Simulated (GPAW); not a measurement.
A run of GPAW 26.7.0 is set up as follows.

File run.py:

```python
from ase.calculators.mixing import SumCalculator
from ase.filters import FrechetCellFilter
from ase.io import read, write
from ase.optimize import BFGS
from dftd3.ase import DFTD3
from gpaw import GPAW, PW

atoms = read('SiF.xyz')

calc = GPAW(mode=PW(800),
            xc='RPBE',
            kpts={'size': (7, 7, 7), 'gamma': True},
            occupations={'name': 'fermi-dirac', 'width': 0.05},
            nbands=13,
            convergence={'density': 1e-05, 'forces': 0.0001},
            maxiter=150,
            txt='gpaw.txt')
atoms.calc = SumCalculator([calc, DFTD3(damping='d3bj', params_tweaks=dict(method='rpbe', atm=True))])
opt = BFGS(FrechetCellFilter(atoms), trajectory='relax.traj', logfile='-')
done = opt.run(fmax=0.02, steps=60)
calc.write('gs.gpw')
write('result.traj', atoms)
print('Converged:', done)
print('Cell:', atoms.cell.cellpar().round(4))
print('Volume:', round(atoms.get_volume(), 4))
print(atoms.get_scaled_positions().round(5))
```

The input SiF.xyz:

```xyz
2
Lattice="1.3385993048 0.7728406690 3.8983100000 -1.3385993048 0.7728406690 3.8983100000 0.0000000000 -1.5456813379 3.8983100000" Properties=species:S:1:pos:R:3 pbc="T T T"
Si     0.0000000000      0.0000000001      5.8474650000
F      0.0000000000      0.0000000000      0.0000000000
```

Potentials or basis: the program's PAW data sets (release 1.2.1) made for this functional, pw.

Run with:

```bash
$ OMP_NUM_THREADS=1 python run.py
```

**Question.** Predict the band gap on the k mesh.

**Answer.** None (metal or under the smearing width).

**Question.** What does it give for the relaxed cell?

**Answer.** a = 4.097 Å, b = 4.097 Å, c = 4.097 Å, α = 36.48°, β = 36.48°, γ = 36.48°.

**Question.** What does it give for the dispersion energy per atom?

**Answer.** -0.869 eV.

Final structure:
```
CELL_PARAMETERS angstrom
1.28227 0.74032 3.81979
-1.28227 0.74032 3.81979
0.00000 -1.48063 3.81979
ATOMIC_POSITIONS crystal
Si 0.50000 0.50000 0.50000
F 0.00000 0.00000 0.00000
```

Caveat: the k mesh is coarse (spacing up to 0.39 Å⁻¹), so the values aren't converged; the real-space grid changes only in steps as the cell moves; an odd number of electrons without spin polarisation forces a metal; a magnetic or distorted state may lie lower; the program warned that so skewed a cell can give wrong results.

Time and hardware: the GPAW run behind this (2 atoms in its input) took 2.4 min on one thread of Arm Neoverse V1. The host was shared, so the time is rough.
